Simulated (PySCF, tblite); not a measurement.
# C₃H₆S: metal-cation adducts, part 3 of 3

tblite 0.8.0 and PySCF 2.14.0. Atoms count from 0. The steps go on from the part before.

## 14. Metal-cation adducts: M06-2X/def2-TZVP

This step combines the energies above: geometries from GFN2-xTB, zero-point and thermal terms from GFN2-xTB.

What the job is given:

```
{"job": {"kind": "mc", "partners": ["Al+", "Ca2+", "Li+"], "level": {"xc": "M06-2X", "basis": "def2-TZVP", "grid": 3}}, "charge": 0, "multiplicity": 1}
S      1.530421    -1.162486    -0.729770
C      0.284215    -0.439381     0.355343
C     -1.090225    -0.240529    -0.199170
C     -0.215683     0.942961     0.073698
H      2.547736    -0.422070    -0.288748
H      0.394290    -0.767228     1.380074
H     -1.931551    -0.431306     0.449354
H     -1.259429    -0.516718    -1.228675
H      0.201822     1.466589    -0.772833
H     -0.443829     1.579476     0.915672
```

Output (the driver's rows laid out field by field):

```text
metal-cation adducts, M06-2X/def2-TZVP // GFN2-xTB

row 1
  formula                 C3H6AlS
  charge                  1
  multiplicity            1
  smiles                  SC1CC1.[Al+]
  kept                    yes
  pieces                  1
  point_group             C1
  partner                 Al+
  start_atom              0
  bound_to                0 S 2.268
  nearest                 0 S 2.268
  parent_bonds_kept       yes
  electronic              66.92
  enthalpy                68.13
  free_energy             37.91
  partner_charge          0.606

row 2
  formula                 C3H6CaS
  charge                  2
  multiplicity            1
  smiles                  SC1CC1.[Ca+2]
  kept                    yes
  pieces                  1
  point_group             C1
  partner                 Ca2+
  start_atom              0
  bound_to                0 S 2.732
  nearest                 0 S 2.732
  parent_bonds_kept       yes
  electronic              251.83
  enthalpy                260.62
  free_energy             226.56
  partner_charge          1.853

row 3
  formula                 C3H6LiS
  charge                  1
  multiplicity            1
  smiles                  SC1CC1.[Li+]
  kept                    yes
  pieces                  1
  point_group             C1
  partner                 Li+
  start_atom              0
  bound_to                0 S 2.404
  nearest                 0 S 2.404
  parent_bonds_kept       yes
  electronic              113.59
  enthalpy                115.14
  free_energy             85.17
  partner_charge          0.87
```

It took 3.4 min on 1 thread of Intel Xeon at 2.50GHz, shared host.

Some single points behind these values are not shown above.

Energy given off on binding (kJ/mol, gas phase, 298 K for the thermal columns):

| partner | nearest atom | electronic | enthalpy | free energy |
| --- | --- | --- | --- | --- |
| Al+ | S0, 2.27 Å | 66.9 | 68.1 | 37.9 |
| Ca2+ | S0, 2.73 Å | 251.8 | 260.6 | 226.6 |
| Li+ | S0, 2.40 Å | 113.6 | 115.1 | 85.2 |

## 15. Single point (C3H6S): B97-2/6-31G*

Geometry: GFN2-xTB.

The job, as its differences from that of step 14:

```diff
@@ -1,2 +1,2 @@
-{"job": {"kind": "mc", "partners": ["Al+", "Ca2+", "Li+"], "level": {"xc": "M06-2X", "basis": "def2-TZVP", "grid": 3}}, "charge": 0, "multiplicity": 1}
+{"job": {"kind": "sp", "xc": "B97-2", "basis": "6-31G*", "grid": 2}, "charge": 0, "multiplicity": 1}
 S      1.530421    -1.162486    -0.729770
```

The log of the run:

```text
coarse grid: 8608 points
cycle   1  E = -516.0714676555  dE =  4.641e-01  |g| = 2.934e-01  |ddm| = 2.890e+00
cycle   2  E = -516.0717217919  dE = -2.541e-04  |g| = 3.100e-01  |ddm| = 7.271e-01
cycle   3  E = -516.0981055464  dE = -2.638e-02  |g| = 2.975e-02  |ddm| = 3.572e-01
cycle   4  E = -516.0983147186  dE = -2.092e-04  |g| = 1.227e-02  |ddm| = 6.161e-02
cycle   5  E = -516.0983579033  dE = -4.318e-05  |g| = 3.383e-03  |ddm| = 2.008e-02
cycle   6  E = -516.0983605232  dE = -2.620e-06  |g| = 1.039e-03  |ddm| = 4.071e-03
final grid: 77608 points
cycle   7  E = -516.0511640840  dE = -1.870e-05  |g| = 3.124e-03  |ddm| = 1.467e-02
cycle   8  E = -516.0511630373  dE =  1.047e-06  |g| = 3.760e-03  |ddm| = 7.087e-03
cycle   9  E = -516.0511668350  dE = -3.798e-06  |g| = 1.456e-04  |ddm| = 3.992e-03
cycle  10  E = -516.0511668404  dE = -5.312e-09  |g| = 6.942e-05  |ddm| = 3.191e-04
converged SCF energy = -516.0511668404
```

Wall time 4.1 s (1 thread of Intel Xeon at 2.50GHz, shared host); peak memory 0.41 GiB.

## 16. Single point (C3H6AlS+): B97-2/6-31G*

Geometry: GFN2-xTB.

What the job is given:

```
{"job": {"kind": "sp", "xc": "B97-2", "basis": "6-31G*", "grid": 2}, "charge": 1, "multiplicity": 1}
S      1.371588    -1.441200    -0.563421
C      0.165500    -0.462733     0.456729
C     -1.168274    -0.188246    -0.148119
C     -0.169271     0.916622     0.004459
H      2.490952    -0.723418    -0.319060
H      0.277623    -0.725397     1.495800
H     -2.027325    -0.226839     0.504020
H     -1.366105    -0.555188    -1.143631
H      0.303058     1.299327    -0.887465
H     -0.314780     1.663114     0.770646
Al     2.578348    -2.818965    -1.901416
```

The log of the run:

```text
coarse grid: 10232 points
cycle   1  E = -758.2329087434  dE =  8.274e-01  |g| = 3.047e-01  |ddm| = 3.016e+00
cycle   2  E = -758.2274613508  dE =  5.447e-03  |g| = 3.613e-01  |ddm| = 1.045e+00
cycle   3  E = -758.2690359884  dE = -4.157e-02  |g| = 4.793e-02  |ddm| = 4.984e-01
cycle   4  E = -758.2694692339  dE = -4.332e-04  |g| = 2.515e-02  |ddm| = 6.970e-02
cycle   5  E = -758.2696218569  dE = -1.526e-04  |g| = 5.628e-03  |ddm| = 2.854e-02
cycle   6  E = -758.2696321764  dE = -1.032e-05  |g| = 1.324e-03  |ddm| = 1.091e-02
cycle   7  E = -758.2696327354  dE = -5.590e-07  |g| = 3.555e-04  |ddm| = 2.336e-03
final grid: 89496 points
cycle   8  E = -758.2084549442  dE = -2.167e-05  |g| = 2.541e-03  |ddm| = 1.600e-02
cycle   9  E = -758.2084541867  dE =  7.574e-07  |g| = 3.109e-03  |ddm| = 5.510e-03
cycle  10  E = -758.2084567818  dE = -2.595e-06  |g| = 2.113e-04  |ddm| = 3.231e-03
cycle  11  E = -758.2084567926  dE = -1.080e-08  |g| = 1.389e-04  |ddm| = 5.362e-04
cycle  12  E = -758.2084567981  dE = -5.513e-09  |g| = 3.120e-05  |ddm| = 1.877e-04
converged SCF energy = -758.2084567981
```

Wall time 5.8 s (1 thread of Intel Xeon at 2.50GHz, shared host); peak memory 0.49 GiB.

## 17. Single point (C₃H₆CaS (+2)): B97-2/6-31G*

Geometry: GFN2-xTB.

What the job is given:

```
{"job": {"kind": "sp", "xc": "B97-2", "basis": "6-31G*", "grid": 2}, "charge": 2, "multiplicity": 1}
S      2.162236    -0.627349    -0.375638
C      0.633130    -0.138141     0.439213
C     -0.694447    -0.699725     0.039784
C     -0.345502     0.736686    -0.277378
H      2.175164    -1.928340     0.064216
H      0.824547     0.056107     1.498021
H     -1.425845    -0.867198     0.827443
H     -0.739602    -1.465391    -0.759393
H     -0.126571     1.053096    -1.314973
H     -0.848767     1.510764     0.297119
Ca     1.099222    -0.968923    -2.869500
```

The log of the run:

```text
coarse grid: 11032 points
cycle   1  E = -1193.1064763645  dE =  1.156e+00  |g| = 2.815e-01  |ddm| = 3.174e+00
cycle   2  E = -1193.1145083339  dE = -8.032e-03  |g| = 2.864e-01  |ddm| = 9.451e-01
cycle   3  E = -1193.1410801978  dE = -2.657e-02  |g| = 4.084e-02  |ddm| = 4.024e-01
cycle   4  E = -1193.1414477334  dE = -3.675e-04  |g| = 1.693e-02  |ddm| = 5.933e-02
cycle   5  E = -1193.1415213176  dE = -7.358e-05  |g| = 4.891e-03  |ddm| = 2.436e-02
cycle   6  E = -1193.1415277016  dE = -6.384e-06  |g| = 1.085e-03  |ddm| = 6.571e-03
final grid: 90680 points
cycle   7  E = -1193.0889948528  dE = -2.062e-05  |g| = 2.373e-03  |ddm| = 1.561e-02
cycle   8  E = -1193.0889940232  dE =  8.296e-07  |g| = 3.003e-03  |ddm| = 5.244e-03
cycle   9  E = -1193.0889964654  dE = -2.442e-06  |g| = 1.238e-04  |ddm| = 3.063e-03
cycle  10  E = -1193.0889964703  dE = -4.907e-09  |g| = 4.908e-05  |ddm| = 2.920e-04
converged SCF energy = -1193.0889964703
```

Run time: 7.6 s. Hardware: 1 thread of Intel Xeon at 2.50GHz, shared host; peak memory 0.53 GiB.

## 18. Single point (Ca (+2)): B97-2/6-31G*

Geometry: atom.

What the job is given:

```
{"job": {"kind": "sp", "xc": "B97-2", "basis": "6-31G*", "grid": 2}, "charge": 2, "multiplicity": 1}
Ca     0.000000     0.000000     0.000000
```

The log of the run:

```text
coarse grid: 2424 points
cycle   1  E = -676.9458215960  dE =  6.124e-01  |g| = 7.498e-02  |ddm| = 1.435e+00
cycle   2  E = -676.9476255665  dE = -1.804e-03  |g| = 8.312e-03  |ddm| = 1.261e-01
cycle   3  E = -676.9476450605  dE = -1.949e-05  |g| = 6.252e-05  |ddm| = 1.391e-02
cycle   4  E = -676.9476450616  dE = -1.145e-09  |g| = 1.136e-06  |ddm| = 1.059e-04
final grid: 13080 points
cycle   5  E = -676.9419379998  dE = -5.841e-08  |g| = 4.221e-05  |ddm| = 7.385e-04
cycle   6  E = -676.9419380003  dE = -5.037e-10  |g| = 4.367e-06  |ddm| = 7.738e-05
converged SCF energy = -676.9419380003
```

It took 0.32 s on 1 thread of Intel Xeon at 2.50GHz, shared host.

## 19. Single point (C3H6LiS+): B97-2/6-31G*

Geometry: GFN2-xTB.

What the job is given:

```
{"job": {"kind": "sp", "xc": "B97-2", "basis": "6-31G*", "grid": 2}, "charge": 1, "multiplicity": 1}
S      2.073020    -0.802424    -0.359375
C      0.594530    -0.181041     0.465209
C     -0.755562    -0.596025    -0.025552
C     -0.257834     0.794023    -0.281693
H      2.079457    -2.010662     0.207116
H      0.764444    -0.033173     1.524788
H     -1.535963    -0.732825     0.708875
H     -0.806385    -1.299478    -0.858085
H      0.043674     1.068735    -1.294255
H     -0.696376     1.610130     0.272919
Li     1.013345    -0.781483    -2.516983
```

The log of the run:

```text
coarse grid: 9680 points
cycle   1  E = -523.4044157787  dE =  7.516e-01  |g| = 2.498e-01  |ddm| = 2.941e+00
cycle   2  E = -523.4066986602  dE = -2.283e-03  |g| = 2.531e-01  |ddm| = 5.754e-01
cycle   3  E = -523.4240557684  dE = -1.736e-02  |g| = 3.164e-02  |ddm| = 2.780e-01
cycle   4  E = -523.4242942181  dE = -2.384e-04  |g| = 1.127e-02  |ddm| = 5.512e-02
cycle   5  E = -523.4243326161  dE = -3.840e-05  |g| = 2.657e-03  |ddm| = 1.885e-02
cycle   6  E = -523.4243342940  dE = -1.678e-06  |g| = 9.059e-04  |ddm| = 3.480e-03
final grid: 88456 points
cycle   7  E = -523.3815440075  dE = -4.566e-05  |g| = 4.144e-03  |ddm| = 2.743e-02
cycle   8  E = -523.3815434810  dE =  5.266e-07  |g| = 4.502e-03  |ddm| = 9.830e-03
cycle   9  E = -523.3815490147  dE = -5.534e-06  |g| = 4.346e-04  |ddm| = 4.919e-03
cycle  10  E = -523.3815490667  dE = -5.205e-08  |g| = 1.036e-04  |ddm| = 7.827e-04
cycle  11  E = -523.3815490698  dE = -3.032e-09  |g| = 2.745e-05  |ddm| = 1.838e-04
converged SCF energy = -523.3815490698
```

Run time: 5.3 s. Hardware: 1 thread of Intel Xeon at 2.50GHz, shared host; peak memory 0.49 GiB.

## 20. Single point (Li+): B97-2/6-31G*

Geometry: atom.

What the job is given:

```
{"job": {"kind": "sp", "xc": "B97-2", "basis": "6-31G*", "grid": 2}, "charge": 1, "multiplicity": 1}
Li     0.000000     0.000000     0.000000
```

The log of the run:

```text
coarse grid: 1080 points
cycle   1  E = -7.2853592747  dE =  1.806e-01  |g| = 1.357e-02  |ddm| = 6.447e-01
cycle   2  E = -7.2854021372  dE = -4.286e-05  |g| = 1.890e-04  |ddm| = 1.600e-02
cycle   3  E = -7.2854021454  dE = -8.214e-09  |g| = 4.216e-07  |ddm| = 2.605e-04
final grid: 10848 points
cycle   4  E = -7.2875260382  dE = -6.278e-08  |g| = 7.551e-06  |ddm| = 2.697e-04
cycle   5  E = -7.2875260382  dE = -1.361e-11  |g| = 1.103e-07  |ddm| = 4.134e-06
converged SCF energy = -7.2875260382
```

Run time: 0.14 s. Hardware: 1 thread of Intel Xeon at 2.50GHz, shared host.

## 21. Metal-cation adducts: B97-2/6-31G*

This step combines the energies above: geometries from GFN2-xTB, zero-point and thermal terms from GFN2-xTB.

What the job is given:

```
{"job": {"kind": "mc", "partners": ["Al+", "Ca2+", "Li+"], "level": {"xc": "B97-2", "basis": "6-31G*", "grid": 2}}, "charge": 0, "multiplicity": 1}
S      1.530421    -1.162486    -0.729770
C      0.284215    -0.439381     0.355343
C     -1.090225    -0.240529    -0.199170
C     -0.215683     0.942961     0.073698
H      2.547736    -0.422070    -0.288748
H      0.394290    -0.767228     1.380074
H     -1.931551    -0.431306     0.449354
H     -1.259429    -0.516718    -1.228675
H      0.201822     1.466589    -0.772833
H     -0.443829     1.579476     0.915672
```

Output (the driver's rows laid out field by field):

```text
metal-cation adducts, B97-2/6-31G* // GFN2-xTB

row 1
  formula                 C3H6AlS
  charge                  1
  multiplicity            1
  smiles                  SC1CC1.[Al+]
  kept                    yes
  pieces                  1
  point_group             C1
  partner                 Al+
  start_atom              0
  bound_to                0 S 2.268
  nearest                 0 S 2.268
  parent_bonds_kept       yes
  electronic              70.01
  enthalpy                71.22
  free_energy             41.0
  partner_charge          0.592

row 2
  formula                 C3H6CaS
  charge                  2
  multiplicity            1
  smiles                  SC1CC1.[Ca+2]
  kept                    yes
  pieces                  1
  point_group             C1
  partner                 Ca2+
  start_atom              0
  bound_to                0 S 2.732
  nearest                 0 S 2.732
  parent_bonds_kept       yes
  electronic              251.76
  enthalpy                260.55
  free_energy             226.49
  partner_charge          1.862

row 3
  formula                 C3H6LiS
  charge                  1
  multiplicity            1
  smiles                  SC1CC1.[Li+]
  kept                    yes
  pieces                  1
  point_group             C1
  partner                 Li+
  start_atom              0
  bound_to                0 S 2.404
  nearest                 0 S 2.404
  parent_bonds_kept       yes
  electronic              112.52
  enthalpy                114.07
  free_energy             84.1
  partner_charge          0.871
```

Run time: 24 s. Hardware: 1 thread of Intel Xeon at 2.50GHz, shared host.

Some single points behind these values are not shown above.

Energy given off on binding (kJ/mol, gas phase, 298 K for the thermal columns):

| partner | nearest atom | electronic | enthalpy | free energy |
| --- | --- | --- | --- | --- |
| Al+ | S0, 2.27 Å | 70.0 | 71.2 | 41.0 |
| Ca2+ | S0, 2.73 Å | 251.8 | 260.6 | 226.5 |
| Li+ | S0, 2.40 Å | 112.5 | 114.1 | 84.1 |

## 22. Summary of results

This closing draws on all 3 parts.

```
                                       quantity                  value
      strongest single infrared mode (GFN2-xTB)  2415 cm⁻¹, 137 km/mol
                   zero-point energy (GFN2-xTB)          49.4 kcal/mol
 binding enthalpy (−ΔH), Al+ (M06-2X/def2-TZVP)            68.1 kJ/mol
binding enthalpy (−ΔH), Ca2+ (M06-2X/def2-TZVP)           260.6 kJ/mol
 binding enthalpy (−ΔH), Li+ (M06-2X/def2-TZVP)           115.1 kJ/mol
     binding enthalpy (−ΔH), Al+ (B97-2/6-31G*)            71.2 kJ/mol
    binding enthalpy (−ΔH), Ca2+ (B97-2/6-31G*)           260.6 kJ/mol
```

What this shows: All 24 modes are real, so the xTB geometry is a minimum. The strongest single mode, at 2415 cm⁻¹, moves mainly H4. GFN2-xTB is a fitted tight-binding method: band positions and strengths are rough. Its intensities can rank the bands wrongly. At M06-2X/def2-TZVP the binding enthalpy (−ΔH) runs from 68.1 kJ/mol (Al+) to 260.6 kJ/mol (Ca2+). At B97-2/6-31G* the binding enthalpy (−ΔH) runs from 71.2 kJ/mol (Al+) to 260.6 kJ/mol (Ca2+).
